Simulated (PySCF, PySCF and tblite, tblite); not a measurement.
# C5H8F2: a scan of pseudorotation, part 2 of 4

PySCF and tblite. Atoms count from 0.

## Step 8: Shieldings, coordinate held at 288.1: PBE0/pcSseg-1

Job settings and geometry (Å):

```
{"job": {"kind": "nmr", "xc": "PBE0", "basis": "pcSseg-1", "every": 2, "pop": false}, "charge": 0, "multiplicity": 1}
F      1.140160     2.108582     0.623062
C      0.673495     1.057550    -0.132565
C      1.178153    -0.281850     0.399977
C      0.174026    -1.288452    -0.159298
C     -1.163227    -0.535306    -0.255657
F     -2.026121    -0.975586     0.729789
C     -0.849668     0.949983    -0.045901
H      1.014140     1.247947    -1.157330
H      2.200997    -0.495139     0.096381
H      1.135659    -0.255122     1.489687
H      0.065991    -2.164105     0.478192
H      0.479407    -1.620734    -1.151509
H     -1.684089    -0.732671    -1.198302
H     -1.356881     1.593414    -0.761958
H     -1.162857     1.236342     0.959177
```

What it wrote:

```text
coarse grid: 12568 points
cycle   1  E = -394.4362577386  dE =  8.431e-01  |g| = 6.538e-01  |ddm| = 3.295e+00
cycle   2  E = -394.3882395673  dE =  4.802e-02  |g| = 8.962e-01  |ddm| = 1.085e+00
cycle   3  E = -394.5093710149  dE = -1.211e-01  |g| = 7.671e-02  |ddm| = 6.413e-01
cycle   4  E = -394.5103495315  dE = -9.785e-04  |g| = 3.594e-02  |ddm| = 7.660e-02
cycle   5  E = -394.5106395375  dE = -2.900e-04  |g| = 3.871e-03  |ddm| = 3.061e-02
cycle   6  E = -394.5106423676  dE = -2.830e-06  |g| = 1.166e-03  |ddm| = 4.413e-03
final grid: 122224 points
cycle   7  E = -394.5672924570  dE = -4.903e-05  |g| = 8.817e-03  |ddm| = 2.977e-02
cycle   8  E = -394.5672771932  dE =  1.526e-05  |g| = 1.280e-02  |ddm| = 1.610e-02
cycle   9  E = -394.5673098146  dE = -3.262e-05  |g| = 1.028e-03  |ddm| = 9.152e-03
cycle  10  E = -394.5673099883  dE = -1.737e-07  |g| = 2.825e-04  |ddm| = 9.861e-04
cycle  11  E = -394.5673100012  dE = -1.291e-08  |g| = 4.002e-05  |ddm| = 2.087e-04
cycle  12  E = -394.5673100015  dE = -2.841e-10  |g| = 1.600e-05  |ddm| = 4.262e-05
converged SCF energy = -394.5673100015

GIAO shielding tensors (ppm)
atom      isotropic    diamagn.    paramagn.     s11        s22        s33       span
  0 F      384.350     470.380     -86.030    364.473    384.941    403.635     39.162
  1 C       89.170     243.207    -154.037     41.195     81.071    145.245    104.050
  2 C      152.684     247.970     -95.287    127.696    155.615    174.740     47.045
  3 C      152.913     248.702     -95.789    125.896    153.112    179.730     53.833
  4 C       91.473     243.226    -151.752     54.591     83.056    136.773     82.183
  5 F      359.297     472.555    -113.258    310.478    365.274    402.138     91.660
  6 C      142.402     249.138    -106.736    109.318    150.717    167.171     57.853
  7 H       26.620      29.875      -3.254     23.949     26.945     28.967      5.017
  8 H       29.696      29.593       0.103     25.645     27.418     36.025     10.380
  9 H       29.551      30.206      -0.655     26.376     28.006     34.270      7.894
 10 H       29.490      29.346       0.144     25.781     27.447     35.241      9.460
 11 H       29.893      30.261      -0.368     25.256     28.395     36.028     10.772
 12 H       26.546      29.422      -2.876     23.541     26.206     29.892      6.350
 13 H       28.982      29.387      -0.405     25.287     27.659     34.001      8.714
 14 H       29.458      29.696      -0.238     26.246     28.630     33.497      7.251
```

Wall time 15 s (1 thread of Arm Neoverse V1, shared host); peak memory 0.75 GiB.

This run: HOMO -8.94 eV, LUMO 1.03 eV; dipole 2.23 D.

## Step 9: Shieldings, coordinate held at 35.9: PBE0/pcSseg-1

Job settings and geometry (Å):

```
{"job": {"kind": "nmr", "xc": "PBE0", "basis": "pcSseg-1", "every": 2, "pop": false}, "charge": 0, "multiplicity": 1}
F      0.478979     1.629048     1.442047
C      0.554026     1.129792     0.158400
C      1.260012    -0.233491     0.167586
C      0.189588    -1.295005    -0.135231
C     -1.158500    -0.576109    -0.068077
F     -1.686294    -0.680827     1.202012
C     -0.852210     0.884395    -0.390044
H      1.097775     1.891703    -0.410908
H      2.060895    -0.258282    -0.568642
H      1.697164    -0.386634     1.153490
H      0.210506    -2.113667     0.581632
H      0.324922    -1.707758    -1.134425
H     -1.913613    -1.012277    -0.731036
H     -0.862891     1.032060    -1.468432
H     -1.575850     1.551997     0.075220
```

What it wrote:

```text
coarse grid: 12568 points
cycle   1  E = -394.4358270123  dE =  8.398e-01  |g| = 6.601e-01  |ddm| = 3.283e+00
cycle   2  E = -394.3860612347  dE =  4.977e-02  |g| = 9.091e-01  |ddm| = 1.069e+00
cycle   3  E = -394.5113527876  dE = -1.253e-01  |g| = 7.314e-02  |ddm| = 6.304e-01
cycle   4  E = -394.5121888633  dE = -8.361e-04  |g| = 3.588e-02  |ddm| = 7.258e-02
cycle   5  E = -394.5124770719  dE = -2.882e-04  |g| = 4.007e-03  |ddm| = 3.086e-02
cycle   6  E = -394.5124801586  dE = -3.087e-06  |g| = 8.332e-04  |ddm| = 3.945e-03
final grid: 122224 points
cycle   7  E = -394.5677819036  dE = -4.584e-05  |g| = 8.644e-03  |ddm| = 2.857e-02
cycle   8  E = -394.5677688604  dE =  1.304e-05  |g| = 1.208e-02  |ddm| = 1.583e-02
cycle   9  E = -394.5677994502  dE = -3.059e-05  |g| = 1.044e-03  |ddm| = 8.610e-03
cycle  10  E = -394.5677996200  dE = -1.698e-07  |g| = 2.988e-04  |ddm| = 9.878e-04
cycle  11  E = -394.5677996337  dE = -1.369e-08  |g| = 3.846e-05  |ddm| = 2.205e-04
cycle  12  E = -394.5677996340  dE = -2.819e-10  |g| = 9.151e-06  |ddm| = 4.189e-05
converged SCF energy = -394.5677996340

GIAO shielding tensors (ppm)
atom      isotropic    diamagn.    paramagn.     s11        s22        s33       span
  0 F      354.866     473.288    -118.422    283.578    377.628    403.392    119.815
  1 C       87.939     241.373    -153.435     54.741     81.754    127.322     72.581
  2 C      150.882     247.475     -96.593    122.090    150.855    179.701     57.610
  3 C      150.363     247.876     -97.514    124.284    150.400    176.403     52.119
  4 C       87.620     241.350    -153.730     58.284     80.625    123.951     65.667
  5 F      365.335     473.889    -108.554    298.323    388.964    408.719    110.395
  6 C      140.137     249.062    -108.925    119.764    145.061    155.586     35.821
  7 H       26.312      29.194      -2.883     23.033     25.840     30.062      7.029
  8 H       29.593      29.572       0.022     24.664     28.145     35.971     11.306
  9 H       29.186      29.194      -0.008     25.085     27.632     34.842      9.757
 10 H       29.207      29.087       0.120     25.160     27.246     35.216     10.055
 11 H       30.013      29.962       0.051     24.987     28.343     36.709     11.721
 12 H       26.412      29.274      -2.863     22.854     26.059     30.322      7.468
 13 H       30.040      30.351      -0.311     25.974     27.990     36.156     10.182
 14 H       29.113      29.114      -0.000     25.679     27.129     34.532      8.853
```

Wall time 15 s (1 thread of Arm Neoverse V1, shared host); peak memory 0.75 GiB.

In short: HOMO -8.91 eV, LUMO 0.96 eV; dipole 3.31 D.

## Step 10: Shieldings, coordinate held at 108.1: PBE0/pcSseg-1

Job settings and geometry (Å):

```
{"job": {"kind": "nmr", "xc": "PBE0", "basis": "pcSseg-1", "every": 2, "pop": false}, "charge": 0, "multiplicity": 1}
F      0.505290     1.293837     1.613193
C      0.573307     1.096019     0.249459
C      1.275344    -0.225883    -0.046654
C      0.179849    -1.281091     0.122833
C     -1.138905    -0.580070    -0.236979
F     -2.083804    -0.816922     0.738739
C     -0.830118     0.921632    -0.327638
H      1.098179     1.971544    -0.147746
H      1.643384    -0.207569    -1.072697
H      2.114957    -0.386886     0.626678
H      0.115863    -1.588778     1.167190
H      0.357885    -2.163877    -0.486966
H     -1.583514    -0.960336    -1.163295
H     -0.849098     1.260155    -1.361615
H     -1.560099     1.490160     0.247207
```

What it wrote:

```text
coarse grid: 12568 points
cycle   1  E = -394.4373008675  dE =  8.426e-01  |g| = 6.561e-01  |ddm| = 3.286e+00
cycle   2  E = -394.3890954701  dE =  4.821e-02  |g| = 9.001e-01  |ddm| = 1.061e+00
cycle   3  E = -394.5116657245  dE = -1.226e-01  |g| = 7.397e-02  |ddm| = 6.268e-01
cycle   4  E = -394.5125291189  dE = -8.634e-04  |g| = 3.593e-02  |ddm| = 7.353e-02
cycle   5  E = -394.5128177209  dE = -2.886e-04  |g| = 3.866e-03  |ddm| = 3.074e-02
cycle   6  E = -394.5128205757  dE = -2.855e-06  |g| = 8.202e-04  |ddm| = 3.890e-03
final grid: 122224 points
cycle   7  E = -394.5685554678  dE = -4.725e-05  |g| = 8.984e-03  |ddm| = 3.031e-02
cycle   8  E = -394.5685406703  dE =  1.480e-05  |g| = 1.278e-02  |ddm| = 1.610e-02
cycle   9  E = -394.5685739379  dE = -3.327e-05  |g| = 1.057e-03  |ddm| = 8.968e-03
cycle  10  E = -394.5685741195  dE = -1.816e-07  |g| = 2.853e-04  |ddm| = 1.004e-03
cycle  11  E = -394.5685741322  dE = -1.265e-08  |g| = 3.831e-05  |ddm| = 2.167e-04
cycle  12  E = -394.5685741325  dE = -2.813e-10  |g| = 9.499e-06  |ddm| = 4.328e-05
converged SCF energy = -394.5685741325

GIAO shielding tensors (ppm)
atom      isotropic    diamagn.    paramagn.     s11        s22        s33       span
  0 F      372.551     474.306    -101.754    308.617    384.840    424.197    115.580
  1 C       89.201     241.887    -152.686     60.400     80.254    126.949     66.550
  2 C      149.765     248.606     -98.841    125.961    149.356    173.977     48.016
  3 C      150.939     247.647     -96.708    120.389    152.632    179.798     59.409
  4 C       89.224     241.974    -152.751     49.686     82.251    135.734     86.048
  5 F      358.937     472.099    -113.162    317.114    371.894    387.802     70.688
  6 C      140.454     248.941    -108.486    116.750    146.018    158.595     41.845
  7 H       26.528      29.400      -2.871     22.869     26.160     30.555      7.685
  8 H       30.313      30.455      -0.143     25.827     28.166     36.945     11.118
  9 H       29.376      29.364       0.013     25.413     26.970     35.746     10.334
 10 H       29.261      29.567      -0.305     25.610     27.780     34.394      8.784
 11 H       29.398      29.370       0.028     24.952     27.744     35.498     10.546
 12 H       26.286      29.154      -2.867     23.465     25.765     29.629      6.164
 13 H       29.709      30.113      -0.403     25.501     28.065     35.561     10.060
 14 H       29.177      28.986       0.191     25.725     27.480     34.328      8.603
```

It took 16 s on 1 thread of Arm Neoverse V1, shared host; peak memory 0.75 GiB.

Key values: HOMO -8.91 eV, LUMO 1.00 eV; dipole 3.14 D.

## Step 11: Shieldings, coordinate held at 179.9: PBE0/pcSseg-1

Job settings and geometry (Å):

```
{"job": {"kind": "nmr", "xc": "PBE0", "basis": "pcSseg-1", "every": 2, "pop": false}, "charge": 0, "multiplicity": 1}
F      0.923110     1.754154     1.234221
C      0.619290     1.111793     0.049629
C      1.257879    -0.286882     0.028130
C      0.105270    -1.271443     0.217495
C     -1.079338    -0.562637    -0.435469
F     -2.279012    -1.049056     0.031108
C     -0.895792     0.907449    -0.055757
H      1.017169     1.762561    -0.736047
H      1.747573    -0.451048    -0.931444
H      2.005351    -0.368708     0.815229
H     -0.118857    -1.405195     1.276388
H      0.306068    -2.245676    -0.223621
H     -1.097450    -0.708188    -1.522118
H     -1.364850     1.586652    -0.764596
H     -1.341732     1.070679     0.926887
```

What it wrote:

```text
coarse grid: 12568 points
cycle   1  E = -394.4378141597  dE =  8.437e-01  |g| = 6.540e-01  |ddm| = 3.295e+00
cycle   2  E = -394.3898508529  dE =  4.796e-02  |g| = 8.962e-01  |ddm| = 1.085e+00
cycle   3  E = -394.5109560412  dE = -1.211e-01  |g| = 7.661e-02  |ddm| = 6.407e-01
cycle   4  E = -394.5119322857  dE = -9.762e-04  |g| = 3.592e-02  |ddm| = 7.651e-02
cycle   5  E = -394.5122220018  dE = -2.897e-04  |g| = 3.860e-03  |ddm| = 3.057e-02
cycle   6  E = -394.5122248143  dE = -2.812e-06  |g| = 1.162e-03  |ddm| = 4.387e-03
final grid: 122224 points
cycle   7  E = -394.5673040099  dE = -4.577e-05  |g| = 8.428e-03  |ddm| = 3.006e-02
cycle   8  E = -394.5672906792  dE =  1.333e-05  |g| = 1.204e-02  |ddm| = 1.531e-02
cycle   9  E = -394.5673203000  dE = -2.962e-05  |g| = 1.064e-03  |ddm| = 8.601e-03
cycle  10  E = -394.5673204839  dE = -1.839e-07  |g| = 2.657e-04  |ddm| = 1.044e-03
cycle  11  E = -394.5673204948  dE = -1.092e-08  |g| = 3.983e-05  |ddm| = 1.848e-04
cycle  12  E = -394.5673204951  dE = -3.023e-10  |g| = 1.300e-05  |ddm| = 4.039e-05
converged SCF energy = -394.5673204951

GIAO shielding tensors (ppm)
atom      isotropic    diamagn.    paramagn.     s11        s22        s33       span
  0 F      359.498     472.618    -113.120    310.993    365.316    402.184     91.190
  1 C       91.551     243.156    -151.605     54.665     83.154    136.834     82.168
  2 C      152.970     248.704     -95.735    126.037    153.167    179.706     53.669
  3 C      152.686     247.998     -95.312    127.710    155.644    174.702     46.992
  4 C       89.194     243.343    -154.150     41.212     81.062    145.307    104.095
  5 F      384.382     470.269     -85.887    364.368    385.037    403.742     39.374
  6 C      142.370     249.141    -106.772    109.294    150.675    167.140     57.846
  7 H       26.546      29.452      -2.906     23.537     26.207     29.894      6.357
  8 H       29.900      30.281      -0.381     25.268     28.394     36.039     10.771
  9 H       29.491      29.371       0.120     25.787     27.443     35.242      9.455
 10 H       29.559      30.206      -0.647     26.389     28.018     34.268      7.879
 11 H       29.695      29.561       0.134     25.639     27.416     36.031     10.392
 12 H       26.625      29.875      -3.250     23.943     26.963     28.968      5.025
 13 H       28.982      29.388      -0.406     25.293     27.656     33.999      8.706
 14 H       29.453      29.696      -0.243     26.248     28.624     33.487      7.238
```

Wall time 16 s (1 thread of Arm Neoverse V1, shared host); peak memory 0.76 GiB.

Key values: HOMO -8.94 eV, LUMO 1.03 eV; dipole 2.23 D.

## Step 12: Shieldings, coordinate held at 252.1: PBE0/pcSseg-1

Job settings and geometry (Å):

```
{"job": {"kind": "nmr", "xc": "PBE0", "basis": "pcSseg-1", "every": 2, "pop": false}, "charge": 0, "multiplicity": 1}
F      1.140500     2.115801     0.602000
C      0.638704     1.075643    -0.145722
C      1.217154    -0.265706     0.312242
C      0.139478    -1.306110    -0.020962
C     -1.133835    -0.517140    -0.373655
F     -2.224814    -1.026988     0.296260
C     -0.865995     0.924732     0.049782
H      0.893350     1.303294    -1.187835
H      2.169294    -0.484684    -0.166299
H      1.383729    -0.207274     1.388120
H     -0.070701    -1.949003     0.832698
H      0.439775    -1.941430    -0.852447
H     -1.383527    -0.591403    -1.438368
H     -1.448339     1.652052    -0.511928
H     -1.096711     1.031802     1.111342
```

What it wrote:

```text
coarse grid: 12568 points
cycle   1  E = -394.4370233735  dE =  8.463e-01  |g| = 6.496e-01  |ddm| = 3.303e+00
cycle   2  E = -394.3905636376  dE =  4.646e-02  |g| = 8.871e-01  |ddm| = 1.098e+00
cycle   3  E = -394.5089838474  dE = -1.184e-01  |g| = 7.734e-02  |ddm| = 6.488e-01
cycle   4  E = -394.5099886607  dE = -1.005e-03  |g| = 3.575e-02  |ddm| = 7.757e-02
cycle   5  E = -394.5102761782  dE = -2.875e-04  |g| = 3.967e-03  |ddm| = 3.110e-02
cycle   6  E = -394.5102791686  dE = -2.990e-06  |g| = 1.296e-03  |ddm| = 4.675e-03
final grid: 122224 points
cycle   7  E = -394.5663062741  dE = -4.667e-05  |g| = 8.451e-03  |ddm| = 2.763e-02
cycle   8  E = -394.5662920809  dE =  1.419e-05  |g| = 1.230e-02  |ddm| = 1.556e-02
cycle   9  E = -394.5663222082  dE = -3.013e-05  |g| = 9.974e-04  |ddm| = 8.883e-03
cycle  10  E = -394.5663223724  dE = -1.643e-07  |g| = 2.670e-04  |ddm| = 9.637e-04
cycle  11  E = -394.5663223839  dE = -1.146e-08  |g| = 3.921e-05  |ddm| = 1.892e-04
cycle  12  E = -394.5663223842  dE = -2.821e-10  |g| = 1.446e-05  |ddm| = 4.055e-05
converged SCF energy = -394.5663223842

GIAO shielding tensors (ppm)
atom      isotropic    diamagn.    paramagn.     s11        s22        s33       span
  0 F      384.445     470.392     -85.947    364.475    385.666    403.194     38.719
  1 C       91.453     243.531    -152.079     45.483     82.913    145.962    100.479
  2 C      153.662     248.266     -94.604    124.822    157.684    178.480     53.659
  3 C      154.886     248.597     -93.711    123.238    158.601    182.819     59.581
  4 C       92.051     243.787    -151.736     49.950     83.774    142.430     92.480
  5 F      373.937     471.091     -97.154    352.418    381.238    388.155     35.737
  6 C      142.884     249.012    -106.128    112.833    150.246    165.573     52.740
  7 H       26.631      29.970      -3.339     23.912     27.076     28.906      4.994
  8 H       29.613      29.599       0.014     25.322     27.714     35.803     10.481
  9 H       29.524      30.053      -0.529     25.858     28.229     34.484      8.627
 10 H       29.504      29.612      -0.108     25.687     28.006     34.818      9.130
 11 H       29.571      29.780      -0.209     24.919     28.147     35.647     10.727
 12 H       26.527      29.684      -3.157     23.864     26.513     29.203      5.339
 13 H       29.168      29.497      -0.330     25.799     27.484     34.220      8.421
 14 H       29.521      30.088      -0.566     26.938     28.531     33.094      6.156
```

Wall time 17 s (1 thread of Arm Neoverse V1, shared host); peak memory 0.75 GiB.

In short: HOMO -8.90 eV, LUMO 1.02 eV; dipole 1.92 D.

## Step 13: Shieldings, coordinate held at 323.9: PBE0/pcSseg-1

Job settings and geometry (Å):

```
{"job": {"kind": "nmr", "xc": "PBE0", "basis": "pcSseg-1", "every": 2, "pop": false}, "charge": 0, "multiplicity": 1}
F      0.880924     2.106409     0.843722
C      0.611402     1.105360    -0.061925
C      1.178943    -0.234681     0.408654
C      0.256774    -1.259121    -0.245084
C     -1.129403    -0.627287    -0.120266
F     -1.673031    -0.952287     1.107704
C     -0.903860     0.886438    -0.204010
H      1.065735     1.430951    -1.005411
H      2.224170    -0.365498     0.137333
H      1.087207    -0.283408     1.494756
H      0.291846    -2.231625     0.242298
H      0.503546    -1.381182    -1.299866
H     -1.845092    -1.000458    -0.860104
H     -1.284549     1.295253    -1.137243
H     -1.417106     1.377172     0.623756
```

What it wrote:

```text
coarse grid: 12568 points
cycle   1  E = -394.4386793310  dE =  8.449e-01  |g| = 6.539e-01  |ddm| = 3.291e+00
cycle   2  E = -394.3910465846  dE =  4.763e-02  |g| = 8.955e-01  |ddm| = 1.073e+00
cycle   3  E = -394.5120907154  dE = -1.210e-01  |g| = 7.532e-02  |ddm| = 6.350e-01
cycle   4  E = -394.5130087521  dE = -9.180e-04  |g| = 3.594e-02  |ddm| = 7.514e-02
cycle   5  E = -394.5132976526  dE = -2.889e-04  |g| = 3.774e-03  |ddm| = 3.046e-02
cycle   6  E = -394.5133003462  dE = -2.694e-06  |g| = 9.350e-04  |ddm| = 4.040e-03
final grid: 122224 points
cycle   7  E = -394.5686708665  dE = -4.913e-05  |g| = 8.802e-03  |ddm| = 3.374e-02
cycle   8  E = -394.5686561877  dE =  1.468e-05  |g| = 1.264e-02  |ddm| = 1.586e-02
cycle   9  E = -394.5686885311  dE = -3.234e-05  |g| = 1.057e-03  |ddm| = 8.868e-03
cycle  10  E = -394.5686887125  dE = -1.814e-07  |g| = 2.843e-04  |ddm| = 1.013e-03
cycle  11  E = -394.5686887252  dE = -1.269e-08  |g| = 3.984e-05  |ddm| = 2.198e-04
cycle  12  E = -394.5686887255  dE = -3.048e-10  |g| = 1.067e-05  |ddm| = 4.331e-05
converged SCF energy = -394.5686887255

GIAO shielding tensors (ppm)
atom      isotropic    diamagn.    paramagn.     s11        s22        s33       span
  0 F      377.874     470.872     -92.999    361.239    380.827    391.555     30.316
  1 C       88.616     242.726    -154.109     42.809     80.730    142.311     99.502
  2 C      152.274     247.842     -95.568    125.735    155.687    175.401     49.666
  3 C      151.417     248.884     -97.467    129.915    149.969    174.367     44.452
  4 C       90.309     242.752    -152.443     59.119     81.243    130.566     71.447
  5 F      362.538     474.033    -111.495    288.291    366.380    432.943    144.652
  6 C      142.357     249.000    -106.643    112.150    149.374    165.546     53.396
  7 H       26.438      29.501      -3.063     23.875     26.299     29.140      5.265
  8 H       29.625      29.525       0.100     25.497     27.452     35.928     10.431
  9 H       29.428      29.964      -0.536     26.274     27.897     34.113      7.839
 10 H       29.527      29.433       0.094     25.675     27.007     35.898     10.223
 11 H       30.322      30.630      -0.308     26.053     28.251     36.662     10.608
 12 H       26.589      29.410      -2.821     23.090     26.171     30.506      7.416
 13 H       29.173      29.627      -0.454     24.995     27.984     34.540      9.545
 14 H       29.333      29.132       0.201     25.828     28.160     34.011      8.183
```

It took 15 s on 1 thread of Arm Neoverse V1, shared host; peak memory 0.75 GiB.

Key values: HOMO -8.95 eV, LUMO 1.03 eV; dipole 2.72 D.

(Part 2 of 4 ends here.)
